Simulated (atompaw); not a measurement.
# Pseudopotential generation for neodymium: PAW (atompaw), PBEsol

Aim: build the potential from the settings below, then test how well it stands in for the atom: scattering, ghost states and the plane-wave cutoff that it needs.

The numbers are computed with atompaw 4.2.0.5 (PBEsol, scalar-relativistic, spin-unpolarised reference atom).

### 1 Settings

The settings as typed:

* element: neodymium (Nd, Z = 60)
* type: PAW
* frozen core: [Kr]
* valence charge: 24
* reference configuration: 4d10 4f4 5s2 5p6 5d0 6s2 6p0
* partial waves: 5s (bound): rc 1.75 bohr; 6s (bound): rc 2.40 bohr; 5p (bound): rc 2.35 bohr; 6p (bound, empty): rc 2.40 bohr; 4d (bound): rc 0.75 bohr; 5d (bound, empty): rc 2.40 bohr; 4f (bound): rc 1.35 bohr; 4f channel at 3.7 Ry: rc 1.35 bohr
* local potential: vpsmatchnc scheme with l = 4 at 0.5 Ry, radius 2.40 bohr
* core correction: smooth core density matched at 2.25 bohr
* augmentation charge: besselshape compensation charge, radius 2.00 bohr; PAW radius 2.40 bohr; waves and projectors: custom rrkj gramschmidtortho

The outer shells as boxes (Hund's rule for the drawing; the calculation is spin-unpolarised):

```
[Kr] core
4d [↑↓][↑↓][↑↓][↑↓][↑↓]
4f [↑ ][↑ ][↑ ][↑ ][  ][  ][  ]
5s [↑↓]
5p [↑↓][↑↓][↑↓]
5d [  ][  ][  ][  ][  ]
6s [↑↓]
6p [  ][  ][  ]
```

An earlier all-electron run gives the scale for the radii.

All-electron outer shells of the reference configuration (PBEsol, scalar-relativistic, ld1.x):

```csv
shell,level (eV),outermost node (bohr),outermost maximum (bohr)
4s,-302.50,0.31,0.57
4p,-225.70,0.32,0.59
4d,-116.57,0.29,0.62
5s,-40.49,0.72,1.32
5p,-22.10,0.77,1.50
6s,-3.52,1.77,3.78
5d,-1.93,0.88,2.24
4f,-1.79,–,0.67
6p,-1.22,2.14,5.04
```

### 2 The generation run

The input, Nd.input:

```
Nd 60
GGA-PBESOL scalarrelativistic loggrid 2001 logderivrange -11 5 401
6 6 5 4 0 0
6 1 0
5 2 0
4 3 4
0 0 0
c
c
c
c
v
v
c
c
c
v
v
c
v
v
v
3
2.40 2.00 2.40 2.25
n
n
n
y
3.7
n
custom rrkj gramschmidtortho besselshape
4 0.5 vpsmatchnc
1.75
2.40
2.35
2.40
0.75
2.40
1.35
1.35
PWSCFOUT
UPFDX 0.0125d0 UPFXMIN -7.d0 UPFZMESH 60.d0
END
```

Started as:

```bash
$ atompaw < Nd.input > Nd.log
```

What the program wrote to the file Nd (summary file):

```text
 Completed calculations for Nd (AE)

 Exchange-correlation type: GGA, Perdew-Burke-Ernzerhof modified (PBEsol)

 Radial integration grid is logarithmic 
 r0 =   1.1230283E-04 h =   6.7381698E-03   n =      2001 rmax =   8.0000000E+01

 Scalar relativistic calculation

 AEatom converged in  40 iterations
   nz     =  60.00
   delta  =       1.718184807248E-15

 All Electron Orbital energies:         
  n  l      occupancy      energy
  1  0      2.0000000E+00 -3.1887076E+03
  2  0      2.0000000E+00 -5.1577433E+02
  3  0      2.0000000E+00 -1.1188268E+02
  4  0      2.0000000E+00 -2.2233131E+01
  5  0      2.0000000E+00 -2.9759701E+00
  6  0      2.0000000E+00 -2.5876806E-01
  2  1      6.0000000E+00 -4.6112261E+02
  3  1      6.0000000E+00 -9.4649848E+01
  4  1      6.0000000E+00 -1.6588565E+01
  5  1      6.0000000E+00 -1.6241829E+00
  6  1      0.0000000E+00 -8.9434911E-02
  3  2      1.0000000E+01 -7.0733147E+01
  4  2      1.0000000E+01 -8.5678525E+00
  5  2      0.0000000E+00 -1.4209045E-01
  4  3      4.0000000E+00 -1.3138931E-01

 Total energy
   Total                    :   -19240.93713816087620

 ---
 Completed calculations for Nd (SC)

 Exchange-correlation type: GGA, Perdew-Burke-Ernzerhof modified (PBEsol)

 Radial integration grid is logarithmic 
 r0 =   1.1230283E-04 h =   6.7381698E-03   n =      2001 rmax =   8.0000000E+01

 Scalar relativistic calculation

 SCatom converged in   3 iterations
   nz     =  60.00
   delta  =       1.799405279785E-17

 Valence Electron Orbital energies:         
  n  l      occupancy      energy
   5  0      2.0000000E+00 -2.9759701E+00
   6  0      2.0000000E+00 -2.5876806E-01
   5  1      6.0000000E+00 -1.6241829E+00
   6  1      0.0000000E+00 -8.9434914E-02
   4  2      1.0000000E+01 -8.5678525E+00
   5  2      0.0000000E+00 -1.4209045E-01
   4  3      4.0000000E+00 -1.3138932E-01

 Total energy
   Total                    :   -19240.93713813943032
   Valence                  :     -901.10003276076395

 PAW parameters: 
       lmax =            3
         rc =    2.4064029749253479     
        irc =         1481
   rc_shape =    2.0061013173732816     
    rc_vloc =    2.4064029749253479     
    rc_core =    2.2648004316109334     
   Vloc: VPS match (norm-conservation) with l= 4;e=   5.0000E-01
   Projector type: RRKJ pseudization + Gram-Schmidt ortho.
   Bessel compensation charge shape zeroed at   2.0061E+00

 Number of basis functions     8
 No.   n  nodes  l      Energy         Cp coeff         Occ
  1    5    4    0   -0.2975970E+01  0.1000000E+01  0.2000000E+01
  2    6    5    0   -0.2587681E+00 -0.1385378E-01  0.2000000E+01
  3    5    3    1   -0.1624183E+01  0.1000000E+01  0.6000000E+01
  4    6    4    1   -0.8943491E-01 -0.5507988E-01  0.0000000E+00
  5    4    1    2   -0.8567852E+01  0.1000000E+01  0.1000000E+02
  6    5    2    2   -0.1420905E+00  0.8542163E+00  0.0000000E+00
  7    4    0    3   -0.1313893E+00  0.1000000E+01  0.4000000E+01
  8  999    1    3    0.3700000E+01  0.5874092E+00  0.0000000E+00

 Eigenvalues of overlap operator (in the basis of projectors):
    1        1.23122501E-01
    2        3.20995780E-01
    3        5.30915866E-01
    4        5.59615351E-01
    5        3.29641086E+00
    6        7.32971680E+00
    7        7.73230786E+00
    8        5.97991175E+01

 Orbital leakage outside PAW augmentation regions
   orb  is_core?  %out_of_sphere
   1 0    T           0.00
   2 0    T           0.00
   3 0    T           0.00
   4 0    T           0.00
   5 0    F           4.52
   6 0    F          93.80
   2 1    T           0.00
   3 1    T          -0.00
   4 1    T           0.00
   5 1    F          13.13
   6 1    F          97.26
   3 2    T          -0.00
   4 2    F           0.01
   5 2    F          66.60
   4 3    F           5.89

 Summary of PAW energies
   Total valence energy     :   -901.10004053922353
   Smooth energy            :    198.60749947762480
   One center               :  -1099.70754001684827
   Smooth kinetic           :    292.75840322547833
   Vloc energy              :    -68.91088035298939
   Smooth exch-corr         :    -41.95934547948575
   One-center xc            :   -395.21987435024624
```

It took 12 s on 1 thread, shared host.

All-electron and pseudo partial waves u(r) = r·R(r), from the program's wave files:

| r (bohr) | 6s AE | 6s PS | 6p AE | 6p PS |
| --- | --- | --- | --- | --- |
| 0.092 | -0.0460 | 0.0977 | -0.0143 | 0.0044 |
| 0.185 | 0.1022 | 0.1928 | 0.0713 | 0.0174 |
| 0.277 | 0.0337 | 0.2796 | 0.0235 | 0.0377 |
| 0.369 | -0.0936 | 0.3561 | -0.0583 | 0.0642 |
| 0.462 | -0.1518 | 0.4203 | -0.1033 | 0.0951 |
| 0.554 | -0.1275 | 0.4690 | -0.0999 | 0.1277 |
| 0.646 | -0.0536 | 0.5016 | -0.0633 | 0.1600 |
| 0.738 | 0.0363 | 0.5179 | -0.0110 | 0.1901 |
| 0.831 | 0.1204 | 0.5180 | 0.0443 | 0.2161 |
| 0.923 | 0.1850 | 0.5030 | 0.0933 | 0.2360 |
| 1.015 | 0.2268 | 0.4745 | 0.1326 | 0.2491 |
| 1.108 | 0.2463 | 0.4340 | 0.1610 | 0.2548 |
| 1.200 | 0.2457 | 0.3846 | 0.1781 | 0.2529 |
| 1.292 | 0.2286 | 0.3284 | 0.1851 | 0.2439 |
| 1.385 | 0.1982 | 0.2671 | 0.1833 | 0.2285 |
| 1.477 | 0.1587 | 0.2041 | 0.1742 | 0.2080 |
| 1.569 | 0.1128 | 0.1408 | 0.1590 | 0.1833 |
| 1.662 | 0.0623 | 0.0779 | 0.1390 | 0.1555 |
| 1.754 | 0.0105 | 0.0179 | 0.1157 | 0.1260 |
| 1.846 | -0.0417 | -0.0392 | 0.0898 | 0.0956 |
| 1.938 | -0.0930 | -0.0929 | 0.0621 | 0.0650 |
| 2.031 | -0.1429 | -0.1436 | 0.0331 | 0.0342 |
| 2.123 | -0.1898 | -0.1904 | 0.0038 | 0.0041 |
| 2.215 | -0.2337 | -0.2340 | -0.0254 | -0.0254 |
| 2.308 | -0.2749 | -0.2750 | -0.0547 | -0.0547 |
| 2.400 | -0.3123 | -0.3123 | -0.0832 | -0.0832 |

### 3 Scattering by logarithmic derivatives

Taken from the files of the generation run. The phase is arctan(r·u′/u) with u = r·R, unwrapped, with energies in Ry. A pole is an energy at which the radial function vanishes at the test radius. The pseudo phase is shifted by a multiple of π to meet the all-electron one at the reference energy. Levels narrower than the energy grid can be missing from the poles. Where the grid stepped over a known ghost or core level, its pole and its step of π were put in at the level's energy. The last column is the largest difference on the grid between −1 and +1 Ry.

| channel | radius (bohr) | reference (Ry) | poles AE | poles PS | window around the reference with phases within 0.05 rad (Ry) | largest difference near zero (rad) |
| --- | --- | --- | --- | --- | --- | --- |
| s | 2.41 | -0.26 | -2.56 | -3.00, -2.56 | above -3.0 | 0.000 |
| p | 2.41 | -0.09 | -0.83 | -0.83 | below 3.1 | 0.000 |
| d | 2.41 | -0.14 | -8.58, 1.88 | -8.58, 1.87 | the whole range | 0.001 |
| f | 2.41 | -0.13 | 0.03 | 0.03 | the whole range | 0.000 |

Phases (rad) along the scan:

| E (Ry) | d AE | d PS | p AE | p PS |
| --- | --- | --- | --- | --- |
| -11.00 | 1.442 | 1.442 | 1.437 | 1.437 |
| -10.52 | 1.439 | 1.439 | 1.433 | 1.434 |
| -10.04 | 1.436 | 1.436 | 1.430 | 1.430 |
| -9.56 | 1.432 | 1.432 | 1.425 | 1.426 |
| -9.08 | 1.428 | 1.427 | 1.421 | 1.421 |
| -8.60 | 1.404 | 1.404 | 1.416 | 1.416 |
| -8.12 | -1.720 | -1.720 | 1.410 | 1.410 |
| -7.64 | -1.726 | -1.726 | 1.404 | 1.404 |
| -7.16 | -1.732 | -1.732 | 1.396 | 1.397 |
| -6.68 | -1.738 | -1.738 | 1.388 | 1.388 |
| -6.20 | -1.746 | -1.746 | 1.378 | 1.379 |
| -5.72 | -1.754 | -1.754 | 1.367 | 1.367 |
| -5.24 | -1.763 | -1.763 | 1.352 | 1.352 |
| -4.76 | -1.774 | -1.774 | 1.334 | 1.334 |
| -4.28 | -1.787 | -1.787 | 1.310 | 1.310 |
| -3.80 | -1.803 | -1.803 | 1.274 | 1.275 |
| -3.32 | -1.823 | -1.824 | 1.219 | 1.219 |
| -2.84 | -1.850 | -1.850 | 1.110 | 1.110 |
| -2.36 | -1.886 | -1.886 | 0.796 | 0.796 |
| -1.88 | -1.940 | -1.940 | -0.564 | -0.564 |
| -1.40 | -2.029 | -2.029 | -1.356 | -1.356 |
| -0.92 | -2.207 | -2.207 | -1.550 | -1.550 |
| -0.44 | -2.677 | -2.677 | -1.640 | -1.640 |
| 0.04 | -3.729 | -3.729 | -1.702 | -1.702 |
| 0.52 | -4.328 | -4.328 | -1.756 | -1.756 |
| 1.00 | -4.545 | -4.546 | -1.815 | -1.815 |
| 1.48 | -4.654 | -4.655 | -1.890 | -1.889 |
| 1.96 | -4.722 | -4.724 | -2.001 | -1.998 |
| 2.44 | -4.775 | -4.778 | -2.199 | -2.189 |
| 2.92 | -4.822 | -4.826 | -2.626 | -2.591 |
| 3.40 | -4.870 | -4.876 | -3.424 | -3.357 |
| 3.88 | -4.928 | -4.937 | -4.032 | -3.986 |
| 4.36 | -5.005 | -5.023 | -4.304 | -4.277 |
| 4.84 | -5.130 | -5.166 | -4.441 | -4.422 |

### 4 Plane-wave convergence, by spherical Bessel functions

This step uses the generator's waves and projectors in a separate script. Basis: spherical Bessel functions vanishing at 20 bohr, q² up to the cutoff; potential fixed at the reference.

All-electron valence levels (Ry): 5s -2.9760, 6s -0.2588, 5p -1.6242, 6p -0.0894, 4d -8.5679, 5d -0.1421, 4f -0.1314. The lowest levels of each channel (Ry) by cutoff; the last column sums, over occupied levels, occupation times the distance from the level at 400 Ry. A positive value at high cutoff is not a bound level.

| cutoff (Ry) | s #1 | s #2 | s #3 | p #1 | p #2 | d #1 | d #2 | f #1 | Σ f·Δε (mRy) |
| --- | --- | --- | --- | --- | --- | --- | --- | --- | --- |
| 8 | -2.9691 | -0.2528 | 0.0053 | -1.5915 | -0.0817 | -0.1191 | 0.0490 | 0.0911 | 85593.9 |
| 15 | -2.9756 | -0.2585 | 0.0043 | -1.6239 | -0.0886 | -0.1411 | 0.0465 | 0.0911 | 85155.0 |
| 25 | -2.9758 | -2.1286 | -0.2587 | -1.6241 | -0.0894 | -0.1421 | 0.0464 | 0.0909 | 85142.5 |
| 40 | -2.9759 | -2.9672 | -0.2588 | -1.6242 | -0.0894 | -0.1421 | 0.0464 | 0.0134 | 84831.3 |
| 55 | -2.9898 | -2.9758 | -0.2588 | -1.6242 | -0.0894 | -3.9780 | -0.1421 | -0.1075 | 45989.5 |
| 90 | -3.0003 | -2.9759 | -0.2588 | -1.6242 | -0.0894 | -7.7103 | -0.1421 | -0.1303 | 8574.9 |
| 120 | -3.0005 | -2.9759 | -0.2588 | -1.6242 | -0.0894 | -8.3650 | -0.1421 | -0.1312 | 2023.9 |
| 180 | -3.0006 | -2.9759 | -0.2588 | -1.6242 | -0.0894 | -8.5622 | -0.1421 | -0.1313 | 51.9 |
| 260 | -3.0006 | -2.9759 | -0.2588 | -1.6242 | -0.0894 | -8.5659 | -0.1421 | -0.1313 | 14.0 |
| 300 | -3.0006 | -2.9759 | -0.2588 | -1.6242 | -0.0894 | -8.5668 | -0.1421 | -0.1313 | 5.0 |
| 400 | -3.0006 | -2.9759 | -0.2588 | -1.6242 | -0.0894 | -8.5673 | -0.1421 | -0.1314 | 0.0 |

The sum stays within 10 mRy from 300 Ry and within 1 mRy only somewhere over 300 Ry. The sum leaves out empty levels, which can need more. Ghost test: ghost state, bound below the all-electron valence or empty levels of the same l: s at -40.8 eV.

### 5 Results

| quantity | value |
| --- | --- |
| cutoffs for 10 and 1 mRy, occupied levels | 300 Ry and over 300 Ry |
| bound ghosts | s at -40.83 eV |
| largest phase difference near zero energy, channels read | 0.001 rad |
| lowest eigenvalue of the overlap (Bessel basis) | 0.097 (p) |
| share of valence orbitals outside the PAW sphere | 5s 5 %, 6s 94 %, 5p 13 %, 6p 97 %, 4d 0 %, 5d 67 %, 4f 6 % |
| UPF file | written |

A bound ghost (s) makes it unfit for use: electrons can fall into a state that the atom doesn't have. The potential is very hard: the looser tolerance needs 300 Ry. The tighter tolerance needs over 300 Ry, and converged work needs a cutoff nearer that. The slowest occupied level is 4d: taken alone it needs 300 Ry to come within 1 mRy, against 100 Ry for 4f. Near zero energy the phases of the channels with partial waves agree within 0.001 rad. The pseudo curves have a pole with no partner nearby in the atom's: s at -3.00 Ry. These are tests on the free atom; a crystal test is still owed.
